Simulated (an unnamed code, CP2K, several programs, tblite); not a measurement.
Energy against volume for TlBi in the wurtzite structure, at fixed shape and fractional coordinates, computed by several methods (PBE and r2SCAN, where shown, with plane waves in the unnamed code); the cell shown is that of r2SCAN. With free coordinates or axes held, a curve is too stiff, and on another method's shape its minimum isn't the method's own volume. The symmetry is P6_3mc (No. 186, hexagonal); conventional cell a = 4.894 Å, c = 7.953 Å, 41.25 Å³ an atom. Tl has 4 Bi at 2.99–3.01 Å; Bi has 4 Tl at 2.99–3.01 Å. Values at 0 K without nuclear motion; spin polarisation is off, and the phase may be a hypothetical one. Energies count from each curve's lowest point; fits are third-order Birch-Murnaghan.

```cif
data_structure
_symmetry_space_group_name_H-M 'P6_3mc'
_symmetry_Int_Tables_number 186
_cell_length_a 4.8944
_cell_length_b 4.8944
_cell_length_c 7.9527
_cell_angle_alpha 90.000
_cell_angle_beta 90.000
_cell_angle_gamma 120.000
_cell_volume 164.98
loop_
_atom_site_label
_atom_site_type_symbol
_atom_site_symmetry_multiplicity
_atom_site_Wyckoff_symbol
_atom_site_fract_x
_atom_site_fract_y
_atom_site_fract_z
_atom_site_occupancy
Tl1 Tl 2 b 0.33333 0.66667 0.99845 1
Bi1 Bi 2 b 0.33333 0.66667 0.37655 1
```

PBE, on the shape of its own relaxed cell:
```tsv
V (Å³/atom)	E (meV/atom)
40.499	14.12
41.792	3.39
43.084	0.00
44.377	2.73
45.669	10.53
```
V₀ = 43.12 Å³ an atom and B₀ = 25 GPa.

Q: r2SCAN, on the shape of its own relaxed cell, gives
```tsv
V (Å³/atom)	E (meV/atom)
38.771	15.37
40.009	3.51
41.246	0.00
42.483	3.45
43.721	12.69
```
What equilibrium volume and bulk modulus follow?

A: V₀ = 41.21 Å³ an atom and B₀ = 30 GPa.

GFN2-xTB (tblite), on the shape of the cell shown, as a cluster of 16 atoms at the zone centre:
```
V (Å³/atom)  E (meV/atom)
     36.297        273.71
     38.771        139.27
     41.246         56.53
     43.721         13.53
     46.196          0.00
```
The lowest point is an end point, so the minimum isn't bracketed.

PBE/SZV (CP2K), on the shape of the cell shown:
```tsv
V (Å³/atom)	E (meV/atom)
36.297	187.92
38.771	81.38
41.246	23.24
43.721	0.00
46.196	1.85
```
V₀ = 44.71 Å³ an atom and B₀ = 26 GPa.

PBE/DZVP (CP2K), on the shape of the cell shown:
```tsv
V (Å³/atom)	E (meV/atom)
36.297	137.08
38.771	52.16
41.246	10.75
43.721	0.00
46.196	10.91
```
V₀ = 43.57 Å³ an atom and B₀ = 25 GPa.

Wall-clock times, where recorded: PBE single point in the unnamed code (5 runs, 4 atoms), 4.2 to 4.8 s each on 2 threads; r2SCAN single point in the unnamed code (5 runs, 4 atoms), 9.9 to 11 s each on 2 threads. They ran on Arm Neoverse V1. Each time covers all that its run computed. The hosts were shared, so the times are rough. The unnamed code was a development build.
